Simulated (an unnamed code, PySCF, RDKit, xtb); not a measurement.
# Solving GeSiNCl, step by step, part 2 of 2

Given the formula GeSiNCl and nothing else, which arrangement of the atoms is the most stable in the gas at 298.15 K, and what are its properties?

xtb, the unnamed code and PySCF; isolated molecules. Earlier steps stand in the parts before.

### 13 Frequencies after a tight-binding relaxation (GFN2-xTB)

Contents of start.xyz:

```xyz
4
c159
Cl     0.173074     0.934613     1.629395
Ge    -0.530032     0.885249    -0.477819
N      0.019333    -0.801122    -0.916441
Si     0.417446    -2.233470    -1.485155
```

The run is started by

```console
$ xtb start.xyz --gfn 2 --ohess tight
```

Standard output, cut to the lines that bear on the results:

```text
* xtb version 6.7.1
[...]
          :  # basis functions                  34          :
[...]
          :  # electrons                        20          :
[...]
          :  Hamiltonian                  GFN2-xTB          :
[...]
          :  net charge                          0          :
          :  unpaired electrons                  0          :
[...]
   *** convergence criteria satisfied after 29 iterations ***
[...]
   *** GEOMETRY OPTIMIZATION CONVERGED AFTER 13 ITERATIONS ***
[...]
   *** convergence criteria satisfied after 3 iterations ***
[...]
         ::                     SUMMARY                     ::
         :::::::::::::::::::::::::::::::::::::::::::::::::::::
         :: total energy             -11.206962747598 Eh    ::
         :: gradient norm              0.000199982846 Eh/a0 ::
         :: HOMO-LUMO gap              2.882824962114 eV    ::
         ::.................................................::
         :: SCC energy               -11.255067560723 Eh    ::
         :: -> isotropic ES            0.007465093966 Eh    ::
         :: -> anisotropic ES          0.008705212339 Eh    ::
         :: -> anisotropic XC         -0.007852768308 Eh    ::
         :: -> dispersion             -0.004103468883 Eh    ::
         :: repulsion energy           0.048104813125 Eh    ::
         :: add. restraining           0.000000000000 Eh    ::
         :: total charge               0.000000000000 e     ::
         :::::::::::::::::::::::::::::::::::::::::::::::::::::
[...]
        10        2.0000           -0.3546448              -9.6504 (HOMO)
        11                         -0.2487025              -6.7675 (LUMO)
[...]
     #   Z          covCN         q      C6AA      α(0)
     1  17          0.807    -0.326   109.537    16.010
     2  32          1.662     0.329   248.690    32.983
     3   7          1.656    -0.400    31.089     8.228
     4  14          0.843     0.398   223.531    32.491
[...]
molecular dipole:
                 x           y           z       tot (Debye)
 q only:       -0.063      -1.037      -1.435
   full:       -0.058      -1.046      -1.431       4.508
molecular quadrupole (traceless):
[...]
          | TOTAL ENERGY              -11.206962747577 Eh   |
          | TOTAL ENTHALPY            -11.194783240647 Eh   |
          | TOTAL FREE ENERGY         -11.233261860744 Eh   |
          | GRADIENT NORM               0.000198477495 Eh/α |
[...]
```

### 14 Electronic excitations (TD-CAM-B3LYP/def2-SVPD)

An in-house driver calls PySCF's response routines at TD-CAM-B3LYP/def2-SVPD; it has no typed input.

Standard output:

```text
coarse grid: 25264 points
cycle   1  E = -2880.9511750640  dE = -4.967e-01  |g| = 7.437e-01  |ddm| = 3.021e+00
cycle   2  E = -2880.6784132507  dE =  2.728e-01  |g| = 1.288e+00  |ddm| = 1.931e+00
cycle   3  E = -2881.0690078212  dE = -3.906e-01  |g| = 2.045e-01  |ddm| = 1.141e+00
cycle   4  E = -2881.0786441698  dE = -9.636e-03  |g| = 3.487e-02  |ddm| = 2.415e-01
cycle   5  E = -2881.0788886803  dE = -2.445e-04  |g| = 5.984e-03  |ddm| = 5.439e-02
cycle   6  E = -2881.0789021030  dE = -1.342e-05  |g| = 1.627e-03  |ddm| = 1.038e-02
cycle   7  E = -2881.0789031671  dE = -1.064e-06  |g| = 3.542e-04  |ddm| = 3.412e-03
final grid: 47704 points
cycle   8  E = -2881.0788633081  dE = -7.312e-08  |g| = 3.338e-04  |ddm| = 1.300e-03
cycle   9  E = -2881.0788632743  dE =  3.384e-08  |g| = 5.496e-04  |ddm| = 7.135e-04
cycle  10  E = -2881.0788633435  dE = -6.924e-08  |g| = 7.438e-05  |ddm| = 4.378e-04
cycle  11  E = -2881.0788633456  dE = -2.086e-09  |g| = 2.124e-05  |ddm| = 1.043e-04
cycle  12  E = -2881.0788633464  dE = -7.635e-10  |g| = 8.653e-06  |ddm| = 1.003e-04
converged SCF energy = -2881.0788633464

Static polarisability (au): isotropic 84.615, principal 60.741 77.089 116.015

Singlet excitations
state   eV       nm        f      main configurations
  1   3.5105    353.2   0.02217   H->L 0.92
  2   4.1679    297.5   0.01687   H-1->L 0.86
  3   4.5576    272.0   0.00334   H-2->L 0.42, H->L+1 0.40
  4   5.0773    244.2   0.00073   H-2->L+1 0.42, H->L+2 0.22, H-4->L+1 0.15
  5   5.0874    243.7   0.12506   H->L+1 0.48, H-1->L+1 0.25, H-2->L 0.17
  6   5.2415    236.5   0.00066   H->L+2 0.40, H-2->L+1 0.30, H-4->L+1 0.10
  7   5.4208    228.7   0.02196   H-3->L 0.65, H-1->L+2 0.17, H->L+2 0.10
  8   5.5564    223.1   0.14898   H-2->L 0.32, H-1->L+1 0.26, H-2->L+2 0.15

Triplet excitations (Tamm-Dancoff, eV): 2.6005 3.7780 3.7917
```

The roots found:

| excited state | energy (eV) | strength |
| --- | --- | --- |
| 1 | 3.510 | 0.0222 |
| 2 | 4.168 | 0.0169 |
| 3 | 4.558 | 0.0033 |
| 4 | 5.077 | 0.0007 |
| 5 | 5.087 | 0.1251 |
| 6 | 5.242 | 0.0007 |
| 7 | 5.421 | 0.0220 |
| 8 | 5.556 | 0.1490 |

### 15 NMR shieldings (GIAO PBE0/pcSseg-1)

An in-house driver calls PySCF's response routines at GIAO PBE0/pcSseg-1; it has no typed input.

Standard output:

```text
coarse grid: 25264 points
cycle   1  E = -2880.4785376618  dE = -4.596e-01  |g| = 1.059e+00  |ddm| = 2.231e+00
cycle   2  E = -2879.7323416541  dE =  7.462e-01  |g| = 1.906e+00  |ddm| = 1.923e+00
cycle   3  E = -2880.5527845182  dE = -8.204e-01  |g| = 5.971e-01  |ddm| = 1.580e+00
cycle   4  E = -2880.6349713381  dE = -8.219e-02  |g| = 8.428e-02  |ddm| = 4.463e-01
cycle   5  E = -2880.6361882485  dE = -1.217e-03  |g| = 3.530e-02  |ddm| = 1.323e-01
cycle   6  E = -2880.6365111998  dE = -3.230e-04  |g| = 7.517e-03  |ddm| = 4.593e-02
cycle   7  E = -2880.6365236000  dE = -1.240e-05  |g| = 8.912e-04  |ddm| = 7.805e-03
cycle   8  E = -2880.6365237776  dE = -1.775e-07  |g| = 3.840e-04  |ddm| = 1.294e-03
final grid: 47704 points
cycle   9  E = -2880.6364809922  dE =  9.963e-08  |g| = 7.756e-04  |ddm| = 1.185e-03
cycle  10  E = -2880.6364802086  dE =  7.836e-07  |g| = 1.943e-03  |ddm| = 2.069e-03
cycle  11  E = -2880.6364811473  dE = -9.387e-07  |g| = 1.674e-04  |ddm| = 1.353e-03
cycle  12  E = -2880.6364811542  dE = -6.889e-09  |g| = 2.267e-05  |ddm| = 1.746e-04
cycle  13  E = -2880.6364811542  dE = -5.684e-11  |g| = 2.562e-06  |ddm| = 1.693e-05
converged SCF energy = -2880.6364811542

GIAO shielding tensors (ppm)
atom      isotropic    diamagn.    paramagn.     s11        s22        s33       span
  0 Cl     440.841    1148.266    -707.424   -223.391    668.429    877.487   1100.879
  1 Ge     979.760    2752.087   -1772.327    206.717   1298.690   1433.874   1227.158
  2 N     -115.862     328.303    -444.165   -361.672   -285.619    299.705    661.377
  3 Si     255.099     880.488    -625.390     -6.301     80.738    690.859    697.159
```

Isotropic shieldings (absolute, not shifts):

| atoms | shielding (ppm) |
| --- | --- |
| Cl1 | 440.8 |
| Ge2 | 979.8 |
| N3 | -115.9 |
| Si4 | 255.1 |

### 16 The cation at the same geometry (PBE0/def2-TZVPD)

Contents of input.yaml:

```yaml
basis:
  gaussian: {orbitals: def2-TZVPD}
crystal:
  periodic: [false, false, false]
  atoms:
    - {symbol: Cl, position_ang: [0.173074, 0.934613, 1.629395]}
    - {symbol: Ge, position_ang: [-0.530032, 0.885249, -0.477819]}
    - {symbol: "N", position_ang: [0.019333, -0.801122, -0.916441]}
    - {symbol: Si, position_ang: [0.417446, -2.233470, -1.485155]}
total_charge: 1
magnetization: {spin_polarized: true, initial_magnetization: 1}
hamiltonian: {xc: pbe0}
```

The run is started by

```console
$ dft run input.yaml --threads 2 --pin off --max-ram 4350MiB --events-out events.jsonl --progress --plain --runs-dir runs
```

Standard output:

```text
Warning: RAYON_NUM_THREADS=2 ignored (pool sized by the plan → 2); use --threads N
Functional definition: PBE0
  name "PBE0"
  parameter a = 0.25
  parameter kappa = 0.804
  parameter beta = 0.06672455060314922
  exchange = (1 - a)*pbe_x(kappa = kappa, mu = beta*pi^2/3) + a*exact_x
  correlation = pbe_c(beta = beta)
1209 factors; their error is unknown
mean field evaluation 1: about -78362.1150 eV, gradient 7.3e1 eV
mean field evaluation 2: about -78251.3115 eV, gradient 1.3e2 eV
mean field evaluation 4: about -78378.5739 eV, gradient 3.2e1 eV
mean field evaluation 8: about -78384.9458 eV, gradient 1.0e0 eV
mean field evaluation 16: about -78385.2383 eV, gradient 2.1e-2 eV
mean field evaluation 32: about -78385.2197 eV, gradient 1.2e0 eV
mean field -78385.23829276 eV, -2880.6043758361 hartree, gradient 3.9e-5 eV, S^2 0.760892; 4 other end points of the search recorded, 0 dependent functions left out
reference -78385.23832696 eV, -2880.6043770928 hartree; 35, 34 occupied and 145, 146 virtual orbitals, 1209 factors
Total energy: -78385.23832696 eV, -2880.6043770928 hartree
```

Run time: 17 s. Hardware: 2 threads of Arm Neoverse V2, shared host; peak memory 0.7 GiB.

Difference from the parent: 9.10 eV.

### 17 The anion at the same geometry (PBE0/def2-TZVPD)

Contents of input.yaml:

```yaml
crystal:
  periodic: [false, false, false]
  atoms:
    - {symbol: Cl, position_ang: [0.173074, 0.934613, 1.629395]}
    - {symbol: Ge, position_ang: [-0.530032, 0.885249, -0.477819]}
    - {symbol: "N", position_ang: [0.019333, -0.801122, -0.916441]}
    - {symbol: Si, position_ang: [0.417446, -2.233470, -1.485155]}
basis:
  gaussian:
    orbitals: def2-TZVPD
total_charge: -1
scf:
  lower_state_search: "off"
magnetization:
  spin_polarized: true
  initial_magnetization: 1
hamiltonian:
  xc: pbe0
```

The run is started by

```console
$ dft run input.yaml --threads 2 --pin off --max-ram 4350MiB --events-out events.jsonl --progress --plain --runs-dir runs
```

Standard output, cut to the lines that bear on the results:

```text
Warning: RAYON_NUM_THREADS=2 ignored (pool sized by the plan → 2); use --threads N
Functional definition: PBE0
  name "PBE0"
[...]
1209 factors; their error is unknown
[...]
mean field -78395.54289347 eV, -2880.9830629275 hartree, gradient 1.7e-6 eV, S^2 0.775701; 0 other end points of the search recorded, 0 dependent functions left out
reference -78395.54292651 eV, -2880.9830641418 hartree; 36, 35 occupied and 144, 145 virtual orbitals, 1209 factors
Total energy: -78395.54292651 eV, -2880.9830641418 hartree
Checks for a lower state left out: stability, starts, cluster_reference, orbital_swaps, neighbouring_geometries, increment
```

It took 7.2 s on 2 threads of Arm Neoverse V2, shared host; peak memory 0.63 GiB.

Parent less the species with the added electron: 1.21 eV.

### 18 The triplet at the same geometry (PBE0/def2-TZVPD)

input.yaml, as its differences from that of step 17:

```diff
@@ -10,8 +10,5 @@
     orbitals: def2-TZVPD
-total_charge: -1
-scf:
-  lower_state_search: "off"
 magnetization:
   spin_polarized: true
-  initial_magnetization: 1
+  initial_magnetization: 2
 hamiltonian:
```

The run is started by

```console
$ dft run input.yaml --threads 2 --pin off --max-ram 4350MiB --events-out events.jsonl --progress --plain --runs-dir runs
```

Standard output:

```text
Warning: RAYON_NUM_THREADS=2 ignored (pool sized by the plan → 2); use --threads N
Functional definition: PBE0
  name "PBE0"
  parameter a = 0.25
  parameter kappa = 0.804
  parameter beta = 0.06672455060314922
  exchange = (1 - a)*pbe_x(kappa = kappa, mu = beta*pi^2/3) + a*exact_x
  correlation = pbe_c(beta = beta)
1209 factors; their error is unknown
mean field evaluation 1: about -78379.4576 eV, gradient 5.3e1 eV
mean field evaluation 2: about -78301.6832 eV, gradient 1.1e2 eV
mean field evaluation 4: about -78387.5773 eV, gradient 2.1e1 eV
mean field evaluation 8: about -78391.5733 eV, gradient 4.3e-1 eV
mean field evaluation 16: about -78391.8532 eV, gradient 5.5e-3 eV
mean field -78391.85318008 eV, -2880.8474684613 hartree, gradient 3.9e-5 eV, S^2 2.016273; 2 other end points of the search recorded, 0 dependent functions left out
reference -78391.85321776 eV, -2880.8474698461 hartree; 36, 34 occupied and 144, 146 virtual orbitals, 1209 factors
Total energy: -78391.85321776 eV, -2880.8474698461 hartree
```

Wall time 12 s (2 threads of Arm Neoverse V2, shared host); peak memory 0.71 GiB.

It lies 2.48 eV above the singlet.

### 19 Stability of the closed-shell solution (PBE0/def2-SVP)

Contents of calc.py:

```python
from pyscf import gto, dft

molecule = gto.M(
    atom='''
Cl   0.173074   0.934613   1.629395
Ge  -0.530032   0.885249  -0.477819
N    0.019333  -0.801122  -0.916441
Si   0.417446  -2.233470  -1.485155
''',
    max_memory=3100,
    basis='def2-svp',
    verbose=3,
)

myscf = dft.RKS(molecule, xc='pbe0')
myscf = myscf.density_fit(auxbasis='def2-universal-jkfit')
myscf.max_cycle = 100
myscf.grids.level = 3
myscf.kernel()
if not myscf.converged:
    myscf = myscf.newton().run(myscf.mo_coeff, myscf.mo_occ)

e_final = myscf.e_tot
print('E(%s) = %.9f' % ('PBE0', e_final))
mo_i, mo_e, stable_i, stable_e = myscf.stability(internal=True, external=True, return_status=True)
print('stable: internal', stable_i, 'external', stable_e)
```

The run is started by

```console
$ OMP_NUM_THREADS=2 python calc.py
```

Standard output:

```text
converged SCF energy = -2880.35006389958
E(PBE0) = -2880.350063900
<class 'pyscf.df.df_jk.DFRKS'> wavefunction is stable in the internal stability analysis
<class 'pyscf.df.df_jk.DFRKS'> wavefunction is stable in the real -> complex stability analysis
<class 'pyscf.df.df_jk.DFRKS'> wavefunction is stable in the RHF/RKS -> UHF/UKS stability analysis
stable: internal True external True
```

### 20 What came out

What follows sums up all 2 parts.

```
                                                     quantity                                                                   value
                                       lowest structure found                                          [Si][N][Ge][Cl] ‡, singlet, Cs
                                                next finalist                    [Cl][Si][N][Ge] ‡, singlet, 1.9 kcal/mol higher in G
                    share at equilibrium, among the finalists                                                                  96.3 %
                                                       funnel  12 starts, 6 minima at GFN2-xTB, 6 screening runs, 3 relaxed, 3 ranked
harmonic wavenumbers, lowest and highest (r2SCAN-D4/def2-SVP)                                                        76 and 1291 cm⁻¹
                          rotational constants, same geometry                                           0.1862, 0.04898, 0.03878 cm⁻¹
                              dipole moment (PBE0/def2-TZVPD)                                                                  3.44 D
                                HOMO energy (PBE0/def2-TZVPD)                                                                -7.24 eV
                                LUMO energy (PBE0/def2-TZVPD)                                                                -2.80 eV
                              HOMO–LUMO gap (PBE0/def2-TZVPD)                                                                 4.43 eV
                   lowest excitation (TD-CAM-B3LYP/def2-SVPD)                                                     3.51 eV (f = 0.022)
                 strongest of the states computed, same level                                                     5.56 eV (f = 0.149)
          lowest triplet excitation, same level, Tamm-Dancoff                                                                 2.60 eV
                                   vertical ionisation energy                                                                 9.10 eV
                                   vertical electron affinity                                                                 1.21 eV
                                vertical triplet less singlet                                                                +2.48 eV
```

The search ends on `[Si][N][Ge][Cl]` ‡. Its margin of 1.9 kcal/mol is inside the likely error of CCSD(T)/def2-TZVPP with harmonic terms (about 2 kcal/mol), so the order of the first two is not settled. r2SCAN-D4/def2-SVP, r2SCAN-D4/def2-SVP, relaxed, HF/def2-TZVPP and MP2/def2-TZVPP already put its bonding pattern lowest among the structures in one piece. Lowest found is not proven lowest: the search is finite, and each finalist counts with one conformer.

‡ marks the bonded skeleton alone, with all bonds drawn single: no Lewis structure was assigned that passes a check against the bond lengths.
